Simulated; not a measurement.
# Si5O: from a guess to a relaxed structure, part 3 of 3

The task: take a trial cell of Si5O to zero force and stress.

DFT PBE, scalar-relativistic, plane waves, PAW. The steps go on from the part before.

## Step 6: Full relaxation

The end of the coarse run is made exact in the group found at a tolerance of 0.06 Å and reduced to its primitive cell.

input.yaml reads:

```yaml
crystal:
  lattice:
    - [4.7181422798, 0.0, 0.0]
    - [-2.3590711399, 4.0860310729, 0.0]
    - [0.0, 0.0, 4.631693172]
  atoms:
    - { symbol: Si, position: [0.3333333333, 0.6666666667, 0.0] }
    - { symbol: Si, position: [0.6666666667, 0.3333333333, 0.0] }
    - { symbol: Si, position: [0.5, 0.0, 0.5] }
    - { symbol: Si, position: [0.5, 0.5, 0.5] }
    - { symbol: Si, position: [0.0, 0.5, 0.5] }
    - { symbol: O, position: [0.0, 0.0, 0.0] }
basis:
  ecutwfc: 420
kpoints:
  mp_grid: { grid: [12, 12, 8] }
hamiltonian:
  xc: pbe
scf:
  occupations: { method: gaussian, width: 0.1 }
output:
  forces: true
  stress: true
  eigenvalues: true
relax:
  adjacent_minimum: "off"
  f_tol: 0.01
  max_steps: 80
  cell: { stress_tol: 0.05 }
```

Run with:

```console
$ dft run input.yaml --threads 1 --pin off --max-ram 2560MiB --backend cpu --events-out ev --progress --plain --runs-dir out
```

Output:

```text
Warning: RAYON_NUM_THREADS=1 ignored (pool sized by the plan → 1); use --threads N
Engine: dft, x86_64-unknown-linux-gnu
Pseudopotentials: kind: paw
Pseudopotential: Si, paw, valence charge 4, recommended cutoff 420 eV (normal), Si.paw
Pseudopotential: O, paw, valence charge 6, recommended cutoff 420 eV (normal), O.paw
Functional definition: PBE
  parameter kappa = 0.804
  parameter beta = 0.06672455060314922
  exchange = pbe_x(kappa = kappa, mu = beta*pi^2/3)
  correlation = pbe_c(beta = beta)
Crystal: 6 atoms, lattice volume = 89.292 Å³
Basis set: ecut = 420 eV, 1737 PW (Γ), exchange–correlation on 64×64×64 points (8 copies of the dense FFT grid, shifted against one another)
Bands: 19, of which v1, the nominal top of the filled ones, is band 13 counted from 1 (12 counted from 0)
Symmetry: 24 space group operations
Space group: P6/mmm (ITA 191), of the structure as read, at distance tolerance 4.5e-5 Å
k-points: 95 of 1152
Non-local potential: Si, projectors of the file, l = 0: 2, l = 1: 2, l = 2: 2
Non-local potential: O, projectors of the file, l = 0: 2, l = 1: 2, l = 2: 1
PAW form: soft (Blöchl's): semilocal exchange-correlation on the pseudo side does not see the compensation charge
PAW one-centre angular grid: Si, 110 points (default); XC on 64 Gauss nodes
PAW one-centre angular grid: O, 110 points (default); XC on 64 Gauss nodes
Initial density: superposition of atomic densities (neutral atoms: chi_scale 0, normalization atom), corrected by the library's trained network
Initial wavefunctions: pseudopotential atomic-orbital guess
Functional: x = pbe(κ = 0.804, μ = 0.2195149727645171), c = pbe(β = 0.06672455060314922)
SCF iter   1: F=—  HF=-3740.455919 eV  |F-HF|=—  |Δ(HF+E_count)|=         —  Δρ=4.76e-3  dr2=4.02e-2  ethr=1.77e-3  ⟨swp⟩=6.7  Hψ=11190  notcnv=0
preconditioner: auto → Kerker (q_TF=auto, 2.221 Å⁻¹)  [metal: Δε(μ)=0.038 eV  Ē_g=8.234 eV  σ=0.100 eV  W_gap=0.21  n_scr=20 (ndim 8)  ℏωp=20.0 eV  f_vac=0.000  D(μ)=4.00/eV (n_scr^D=28)]
SCF iter   2: F=—  HF=-3740.455333 eV  |F-HF|=—  |Δ(HF+E_count)|=   5.86e-4  Δρ=1.84e-3  dr2=5.27e-3  ethr=1.55e-4  ⟨swp⟩=1.0  Hψ=2565  notcnv=0
SCF iter   3: F=—  HF=-3740.455401 eV  |F-HF|=—  |Δ(HF+E_count)|=   6.79e-5  Δρ=6.98e-4  dr2=1.01e-3  ethr=2.03e-5  ⟨swp⟩=1.3  Hψ=1857  notcnv=0
SCF iter   4: F=—  HF=-3740.455448 eV  |F-HF|=—  |Δ(HF+E_count)|=   4.70e-5  Δρ=1.73e-4  dr2=5.27e-5  ethr=3.88e-6  ⟨swp⟩=2.3  Hψ=2874  notcnv=0
SCF iter   5: F=—  HF=-3740.455478 eV  |F-HF|=—  |Δ(HF+E_count)|=   3.00e-5  Δρ=4.63e-5  dr2=3.12e-6  ethr=2.03e-7  ⟨swp⟩=2.1  Hψ=2859  notcnv=0
SCF iter   6: F=—  HF=-3740.455479 eV  |F-HF|=—  |Δ(HF+E_count)|=   6.51e-7  Δρ=1.26e-5  dr2=2.56e-7  ethr=1.20e-8  ⟨swp⟩=2.2  Hψ=2193  notcnv=0
SCF iter   7: F=-3740.455479 eV  HF=-3740.455479 eV  |F-HF|=2.44e-9  |Δ(HF+E_count)|=   6.72e-8  Δρ=2.52e-6  dr2=5.10e-9  ethr=3.85e-10  ⟨swp⟩=8.5  Hψ=8709  notcnv=0
SCF 1 converged in 7 iterations: F = -3740.455479 eV  dr2 = 5.10e-9
relax step   1: F+E_penalty+E_count = -3740.45547876 eV  Δ(F+E_penalty+E_count) = +0.000e0 eV  max|allowed force component| = 4.587e-17 eV/Å  Δτ_max = 0.0000 Å  P = +0.312 GPa  Ω = 89.292 Å³  (7 SCF iters, dr2 threshold 1.00e-7 eV, accepted)
Crystal: 6 atoms, lattice volume = 89.672 Å³
Initial density: handed on by an earlier stage of this run
Initial wavefunctions: those handed on with the density
iter 1 solved again at ethr=8.64e-6 eV; its pass at ethr=3.10e-3 eV (dr2=2.25e-3 eV) is discarded
SCF iter   1: F=—  HF=-3740.460491 eV  |F-HF|=—  |Δ(HF+E_count)|=         —  Δρ=1.32e-3  dr2=2.33e-3  ethr=8.64e-6  ⟨swp⟩=2.5  Hψ=11413  notcnv=0
preconditioner: auto → Kerker (q_TF=auto, 2.220 Å⁻¹)  [metal: Δε(μ)=0.002 eV  Ē_g=8.209 eV  σ=0.100 eV  W_gap=0.01  n_scr=20 (ndim 8)  ℏωp=20.0 eV  f_vac=0.000  D(μ)=4.16/eV (n_scr^D=28)]
SCF iter   2: F=—  HF=-3740.460286 eV  |F-HF|=—  |Δ(HF+E_count)|=   2.05e-4  Δρ=6.01e-4  dr2=5.38e-4  ethr=8.64e-6  ⟨swp⟩=1.0  Hψ=1805  notcnv=0
SCF iter   3: F=—  HF=-3740.460230 eV  |F-HF|=—  |Δ(HF+E_count)|=   5.63e-5  Δρ=6.97e-5  dr2=5.22e-6  ethr=2.07e-6  ⟨swp⟩=1.0  Hψ=1805  notcnv=0
iter 4 did not close the SCF: its close was put off for the readings that it lacked (scf_convergence_deferred on its scf_iter line)
SCF iter   4: F=-3740.460229 eV  HF=-3740.460229 eV  |F-HF|=2.06e-8  |Δ(HF+E_count)|=   1.17e-7  Δρ=1.75e-5  dr2=3.17e-7  ethr=2.01e-8  ⟨swp⟩=2.2  Hψ=2983  notcnv=0
iter 5 did not close the SCF: its close was put off for the readings that it lacked (scf_convergence_deferred on its scf_iter line)
SCF iter   5: F=-3740.460229 eV  HF=-3740.460229 eV  |F-HF|=7.83e-10  |Δ(HF+E_count)|=   5.41e-8  Δρ=3.71e-6  dr2=3.11e-8  ethr=1.22e-9  ⟨swp⟩=2.5  Hψ=2943  notcnv=0
SCF iter   6: F=-3740.460229 eV  HF=-3740.460229 eV  |F-HF|=1.37e-9  |Δ(HF+E_count)|=   8.87e-9  Δρ=1.36e-6  dr2=2.48e-9  ethr=1.20e-10  ⟨swp⟩=1.7  Hψ=5733  notcnv=0
SCF 2 converged in 6 iterations: F = -3740.460229 eV  dr2 = 2.48e-9
relax step   2: F+E_penalty+E_count = -3740.46022948 eV  Δ(F+E_penalty+E_count) = -4.751e-3 eV  max|allowed force component| = 6.904e-17 eV/Å  Δτ_max = 0.0000 Å  P = +0.029 GPa  Ω = 89.672 Å³  energy of the carried Pulay correction = -4.233e-4 eV  (6 SCF iters, dr2 threshold 6.00e-7 eV, accepted)
Crystal: 6 atoms, lattice volume = 89.775 Å³
Basis set: ecut = 420 eV, 1749 PW (Γ), exchange–correlation on 64×64×64 points (8 copies of the dense FFT grid, shifted against one another)
iter 1 solved again at ethr=2.03e-5 eV; its pass at ethr=3.10e-3 eV (dr2=5.28e-3 eV) is discarded
SCF iter   1: F=—  HF=-3740.465167 eV  |F-HF|=—  |Δ(HF+E_count)|=         —  Δρ=2.38e-3  dr2=5.99e-3  ethr=2.03e-5  ⟨swp⟩=1.9  Hψ=12212  notcnv=0
preconditioner: auto → Kerker (q_TF=auto, 2.219 Å⁻¹)  [metal: Δε(μ)=0.016 eV  Ē_g=8.224 eV  σ=0.100 eV  W_gap=0.09  n_scr=20 (ndim 8)  ℏωp=20.0 eV  f_vac=0.000  D(μ)=3.75/eV (n_scr^D=28)]
SCF iter   2: F=—  HF=-3740.464020 eV  |F-HF|=—  |Δ(HF+E_count)|=   1.15e-3  Δρ=1.25e-3  dr2=1.94e-3  ethr=2.03e-5  ⟨swp⟩=1.0  Hψ=1805  notcnv=0
SCF iter   3: F=—  HF=-3740.463486 eV  |F-HF|=—  |Δ(HF+E_count)|=   5.34e-4  Δρ=1.23e-4  dr2=1.20e-5  ethr=7.48e-6  ⟨swp⟩=2.3  Hψ=2846  notcnv=0
SCF iter   4: F=—  HF=-3740.463523 eV  |F-HF|=—  |Δ(HF+E_count)|=   3.72e-5  Δρ=3.55e-5  dr2=1.45e-6  ethr=4.61e-8  ⟨swp⟩=2.2  Hψ=2961  notcnv=0
iter 5 did not close the SCF: its close was put off for the readings that it lacked (scf_convergence_deferred on its scf_iter line)
SCF iter   5: F=-3740.463524 eV  HF=-3740.463524 eV  |F-HF|=5.57e-8  |Δ(HF+E_count)|=   1.88e-7  Δρ=9.85e-6  dr2=1.21e-7  ethr=5.56e-9  ⟨swp⟩=2.2  Hψ=2901  notcnv=0
SCF iter   6: F=-3740.463524 eV  HF=-3740.463524 eV  |F-HF|=9.02e-9  |Δ(HF+E_count)|=   5.93e-8  Δρ=2.74e-6  dr2=1.10e-8  ethr=4.66e-10  ⟨swp⟩=2.7  Hψ=6751  notcnv=0
the search or the solves at the SCF's close seem to have found levels that the self-consistency loop had missed (the run counts 2). By its estimate they hold under 1e-12 electrons; where the run keeps them, the occupations were computed again with them
SCF 3 converged in 6 iterations: F = -3740.463524 eV  dr2 = 1.10e-8
relax step   3: F+E_penalty+E_count = -3740.46352372 eV  Δ(F+E_penalty+E_count) = -3.294e-3 eV  max|allowed force component| = 1.781e-16 eV/Å  Δτ_max = 0.0000 Å  P = +0.349 GPa  Ω = 89.775 Å³  energy of the carried Pulay correction = -6.691e-4 eV  (6 SCF iters, dr2 threshold 6.00e-7 eV, accepted)
[... 13 lines left out ...]
relax step   4: F+E_penalty+E_count = -3740.46464066 eV  Δ(F+E_penalty+E_count) = -1.117e-3 eV  max|allowed force component| = 1.126e-16 eV/Å  Δτ_max = 0.0000 Å  P = -0.077 GPa  Ω = 90.035 Å³  energy of the carried Pulay correction = -8.779e-4 eV  (6 SCF iters, dr2 threshold 6.00e-7 eV, accepted)
[... 12 lines left out ...]
relax step   5: F+E_penalty+E_count = -3740.46473415 eV  Δ(F+E_penalty+E_count) = -9.348e-5 eV  max|allowed force component| = 2.213e-16 eV/Å  Δτ_max = 0.0000 Å  P = +0.001 GPa  Ω = 89.981 Å³  energy of the carried Pulay correction = -8.311e-4 eV  (6 SCF iters, dr2 threshold 3.91e-8 eV, accepted)
[... 12 lines left out ...]
relax step   6: F+E_penalty+E_count = -3740.46596792 eV  Δ(F+E_penalty+E_count) = -1.234e-3 eV  max|allowed force component| = 2.267e-16 eV/Å  Δτ_max = 0.0000 Å  P = +0.024 GPa  Ω = 89.981 Å³  stress off target by 7.63e-2 GPa  SCF on the basis re-selected at this cell (its energy is not comparable with the rows above)  (6 SCF iters)
[... 13 lines left out ...]
relax step   7: F+E_penalty+E_count = -3740.46594221 eV  Δ(F+E_penalty+E_count) = +2.571e-5 eV  max|allowed force component| = 1.850e-17 eV/Å  Δτ_max = 0.0000 Å  P = +0.004 GPa  Ω = 90.016 Å³  energy of the carried Pulay correction = -4.120e-5 eV  (6 SCF iters, dr2 threshold 1.46e-8 eV, accepted)
iter 1 solved again at ethr=7.93e-6 eV; its pass at ethr=3.10e-3 eV (dr2=2.06e-3 eV) is discarded
SCF iter   1: F=—  HF=-3740.465959 eV  |F-HF|=—  |Δ(HF+E_count)|=         —  Δρ=8.66e-6  dr2=5.86e-8  ethr=7.93e-6  ⟨swp⟩=2.1  Hψ=14653  notcnv=0
eigensolver tolerance schedule: the retry pair's looser diagonalisation over-reported the residual by 35194.45 of it (diagonalisation noise at an unbounded share of the residual, at the tolerance the schedule requests for it); recorded, not acted on — ethr = c·dr2/N_el stays at c = 1.0e-1
SCF iter   2: F=—  HF=-3740.465993 eV  |F-HF|=—  |Δ(HF+E_count)|=   3.37e-5  Δρ=4.01e-6  dr2=1.35e-8  ethr=2.25e-10  ⟨swp⟩=4.0  Hψ=4787  notcnv=0
SCF iter   3: F=—  HF=-3740.465993 eV  |F-HF|=—  |Δ(HF+E_count)|=  1.74e-10  Δρ=2.65e-6  dr2=5.67e-9  ethr=5.18e-11  ⟨swp⟩=1.0  Hψ=1805  notcnv=0
SCF iter   4: F=—  HF=-3740.465993 eV  |F-HF|=—  |Δ(HF+E_count)|=  3.61e-10  Δρ=1.20e-6  dr2=1.44e-9  ethr=2.18e-11  ⟨swp⟩=3.0  Hψ=3118  notcnv=0
SCF iter   5: F=—  HF=-3740.465993 eV  |F-HF|=—  |Δ(HF+E_count)|=  1.14e-10  Δρ=5.34e-7  dr2=2.86e-10  ethr=5.54e-12  ⟨swp⟩=1.0  Hψ=1805  notcnv=0
SCF iter   6: F=-3740.465993 eV  HF=-3740.465993 eV  |F-HF|=4.55e-12  |Δ(HF+E_count)|=  3.37e-11  Δρ=9.30e-8  dr2=7.70e-12  ethr=1.00e-12  ⟨swp⟩=3.1  Hψ=6542  notcnv=0
SCF 8 converged in 6 iterations: F = -3740.465993 eV  dr2 = 7.70e-12
relax step   8: F+E_penalty+E_count = -3740.46599299 eV  Δ(F+E_penalty+E_count) = -5.078e-5 eV  max|allowed force component| = 2.005e-17 eV/Å  Δτ_max = 0.0000 Å  P = +0.004 GPa  Ω = 90.016 Å³  stress off target by 7.59e-3 GPa  SCF on the basis re-selected at this cell (its energy is not comparable with the rows above)  (6 SCF iters)
basis re-selected at this cell: Δ(F+E_penalty+E_count) = -5.078e-5 eV, ΔP = +0.000 GPa vs the last step (what re-selecting the basis moved, of the pressure what is left beyond the Pulay correction that the steps carried, after the strain that the cell walked since its last selection, with what the two solves' SCF thresholds leave and, on support functions, any second-order correction that the steps lacked; it is no measure of the basis error at this ecutwfc). This SCF's stress stands 7.59e-3 GPa from its target on what of the cell is left free (relax.cell.stress_tol is 5.00e-2 GPa) and its largest allowed force component is 2.00e-17 eV/Å (relax.f_tol is 1.00e-2 eV/Å): within both
SCF converged after 6 iterations
Free energy (F): -3740.465993 eV
Harris-Foulkes:  -3740.465993 eV  (|F-HF|=4.55e-12)
Internal energy: -3740.446453 eV  (E = F + TS)
E sigma→0 (E₀):  -3740.456223 eV
Entropy (-TS):   -0.019540 eV (-3.257 meV/atom)
Fermi energy:    7.996743 eV
--- Per-component energies (eV) ---
  E_band       = 63.052533
  E_kinetic    = 372.840903
  E_local      = -433.313747  (includes V_loc(G=0)·N_el)
  E_nonlocal   = 176.469459
  E_hartree    = 159.885976
  E_xc         = -350.600627
  E_vxc        = -328.835352  (∫ρ·V_xc dr)
  E_paw        = -2717.861723  (= ΣΔE_a)
  E_vpaw       = -43.882957  (= ΣTr[D̂ρ^β])
  E_aug_tail   = 0.002312  (compensation charges beyond the density's cutoff)
  E_ewald      = -947.869007
  E_smearing   = -0.019540  (= −TS)
  E_closure    = 0.000000  (closes the sum)
  Σ components = -3740.465993   (vs F -3740.465993, Δ=0.00e0)
--- Forces (eV/Å), atoms counted from 1 ---
  atom   1  Si     0.00000000     0.00000000    -0.00000000
  atom   2  Si    -0.00000000    -0.00000000     0.00000000
  atom   3  Si    -0.00000000    -0.00000000     0.00000000
  atom   4  Si    -0.00000000     0.00000000     0.00000000
  atom   5  Si    -0.00000000     0.00000000     0.00000000
  atom   6  O     -0.00000000    -0.00000000     0.00000000
  max |Σ_I F_I| component: 4.63e-18 eV/Å
--- Stress (GPa, compression-positive) ---
        0.002501       0.000000       0.000000
       -0.000000       0.002501      -0.000000
        0.000000      -0.000000       0.007587
  P = ⅓ Tr σ = 0.0042 GPa (0.042 kbar)
--- Band table (eV; the first three rows and the last of 95) ---
  k-point 0: bands = ["-8.2388", "-5.0115", "0.4339", "1.2854", "1.5374", "2.9194", "2.9194", "4.2822", "4.2822", "7.0724", "7.0724", "7.1530", "7.3566", "7.5353", "8.7592", "8.7592", "9.3852", "9.3852", "11.1134"]
  k-point 1: bands = ["-8.2239", "-4.9696", "0.0838", "0.5018", "2.9514", "3.0135", "3.0135", "4.3563", "4.3563", "5.9910", "6.9205", "6.9205", "7.2921", "7.6503", "7.6503", "8.8903", "10.6543", "10.6543", "11.2538"]
  k-point 2: bands = ["-8.1878", "-4.8530", "-0.9806", "0.6878", "3.2924", "3.2924", "4.5730", "4.5730", "4.6485", "4.8910", "6.4551", "6.4551", "6.5237", "6.5237", "7.1717", "10.5743", "11.5389", "12.3211", "12.3211"]
  k-point 94: bands = ["-7.9832", "-2.6578", "-2.6578", "-0.9378", "-0.9378", "1.3687", "4.3964", "6.4622", "6.4622", "6.7405", "6.7405", "7.2404", "10.4324", "10.4982", "10.4982", "10.6151", "10.6151", "11.1079", "11.1079"]
--- Relaxed structure (6 steps of the walk, 6 accepted, 2 SCFs on fresh bases) ---
  F+E_penalty+E_count = -3740.46599299 eV   max|allowed force component| = 2.005e-17 eV/Å   (the final SCF, on the basis selected at the relaxed cell)
  cell:  # Å, volume = 90.0162 Å³
    - [4.690297491471348, -1.482407143918063e-35, -3.727195104708273e-33]
    - [-2.345148745735674, 4.061916778920614, 1.0747091626881432e-18]
    - [-3.658902825220002e-33, 1.2182293775679053e-18, 4.724864777019717]
  atoms:
    - { symbol: Si, position: [0.3333333333333333, 0.6666666666666667, 1.925929944387236e-34] }
    - { symbol: Si, position: [0.6666666666666667, 0.3333333333333333, -1.925929944387236e-34] }
    - { symbol: Si, position: [0.5, 2.407412430484045e-35, 0.5] }
    - { symbol: Si, position: [0.5, 0.5, 0.5] }
    - { symbol: Si, position: [-7.497872580070577e-20, 0.5, 0.5] }
    - { symbol: O, position: [1.8838689618694474e-35, 4.107901811379371e-35, -4.620172539421966e-36] }
```

Run time: 2.9 min. Hardware: 1 thread of Intel Xeon at 2.50GHz (Skylake/Cascade Lake), shared host; peak memory 0.46 GiB.

Step by step:

```csv
step,E - E(step 1) (eV/cell),largest force component (eV/Å),pressure (GPa),volume (Å³)
1,0.0000,0.0000,0.31,89.29
2,-0.0047,0.0000,0.03,89.67
3,-0.0080,0.0000,0.35,89.77
4,-0.0092,0.0000,-0.08,90.04
5,-0.0093,0.0000,0.00,89.98
6,-0.0105,0.0000,0.02,89.98
7,-0.0105,0.0000,0.00,90.02
8,-0.0105,0.0000,0.00,90.02
```

Step 1 is the start. Steps 6, 8 each repeat the geometry before them on a plane-wave basis chosen anew, so the energy can jump there without any move.

|  | before | after | change |
| --- | --- | --- | --- |
| a (Å) | 4.718 | 4.690 | -0.6 % |
| b (Å) | 4.718 | 4.690 | -0.6 % |
| c (Å) | 4.632 | 4.725 | +2.0 % |
| volume (Å³/atom) | 14.88 | 15.00 | +0.8 % |
| shortest distance (Å) | 2.359 | 2.345 | -0.6 % |
| space group (0.01 Å) | P6/mmm | P6/mmm | same |

Forces and stress were held to the start's 24 operations: a distortion of lower symmetry was not tested.

## Step 7: Changed: n_extra_bands 8

Edit input.yaml of step 6 so:

```diff
@@ -2,5 +2,5 @@
   lattice:
-    - [4.7181422798, 0.0, 0.0]
-    - [-2.3590711399, 4.0860310729, 0.0]
-    - [0.0, 0.0, 4.631693172]
+    - [4.6902974915, 0.0, 0.0]
+    - [-2.3451487457, 4.0619167789, 0.0]
+    - [0.0, 0.0, 4.724864777]
   atoms:
@@ -20,10 +20,6 @@
   occupations: { method: gaussian, width: 0.1 }
+  n_extra_bands: 8
 output:
   forces: true
+  eigenvalues: true
   stress: true
-  eigenvalues: true
-relax:
-  adjacent_minimum: "off"
-  f_tol: 0.01
-  max_steps: 80
-  cell: { stress_tol: 0.05 }
```

Run with:

```console
$ dft run input.yaml --threads 1 --pin off --max-ram 2560MiB --backend cpu --events-out ev --progress --plain --runs-dir out
```

Output, shortened:

```text
Warning: RAYON_NUM_THREADS=1 ignored (pool sized by the plan → 1); use --threads N
scf.n_extra_bands = 8 over 13 filled bands (N_el = 26.0): the run solves 21 bands
[...]
Pseudopotentials: kind: paw
Pseudopotential: Si, paw, valence charge 4, recommended cutoff 420 eV (normal), Si.paw
Pseudopotential: O, paw, valence charge 6, recommended cutoff 420 eV (normal), O.paw
Functional definition: PBE
[...]
Crystal: 6 atoms, lattice volume = 90.016 Å³
[...]
--- Stress (GPa, compression-positive) ---
        0.002483      -0.000000      -0.000000
       -0.000000       0.002483      -0.000000
       -0.000000      -0.000000       0.007523
  P = ⅓ Tr σ = 0.0042 GPa (0.042 kbar)
--- Band table (eV; the first three rows and the last of 95) ---
  k-point 0: bands = ["-8.2387", "-5.0115", "0.4339", "1.2854", "1.5374", "2.9194", "2.9194", "4.2822", "4.2822", "7.0724", "7.0724", "7.1530", "7.3566", "7.5353", "8.7592", "8.7592", "9.3852", "9.3852", "11.1134", "13.8514", "13.8514"]
[...]
```

It took 20 s on 1 thread of Intel Xeon at 2.50GHz (Skylake/Cascade Lake), shared host; peak memory 0.43 GiB.

| run | ending | energy change | pressure (GPa) | gap (eV) | force (eV/Å) | cycles | time |
| --- | --- | --- | --- | --- | --- | --- | --- |
| step 6 | converged | 0 | 0.0 | 0.00 | 0.00 | - | 2.9 min |
| variant | converged | 0.0 meV/atom | 0.0 | 0.00 | 0.00 | 7 | 20 s |

The changed band count doesn't alter the result here (within 0.5 meV/atom).

## Step 8: Summary of results

What follows sums up all 3 parts. Changes of volume or cell count from the first structure of part 1.

| quantity | value |
| --- | --- |
| symmetry at the end (tolerance 0.05 Å) | space group P6/mmm (No. 191) |
| conventional cell | a = 4.690 Å, b = 4.690 Å, c = 4.725 Å, α = 90.00°, β = 90.00°, γ = 120.00° |
| volume | 15.00 Å³/atom |
| energy over the elements (uncorrected; H, N, O, F and Cl as molecules) | +0.59 eV/atom |
| gap on the mesh | none (metal) |

The space group P6/mmm (No. 191) is kept, and the volume per atom grows by 9.6 % from the first guess. The formation energy is positive, so the separate elements lie lower. No finished test with a distortion of lower symmetry is shown, so the end may be a saddle point. A spin-polarised run here lost its starting moments, which speaks against magnetism, though one start doesn't rule it out. Other magnetic orders were not searched.
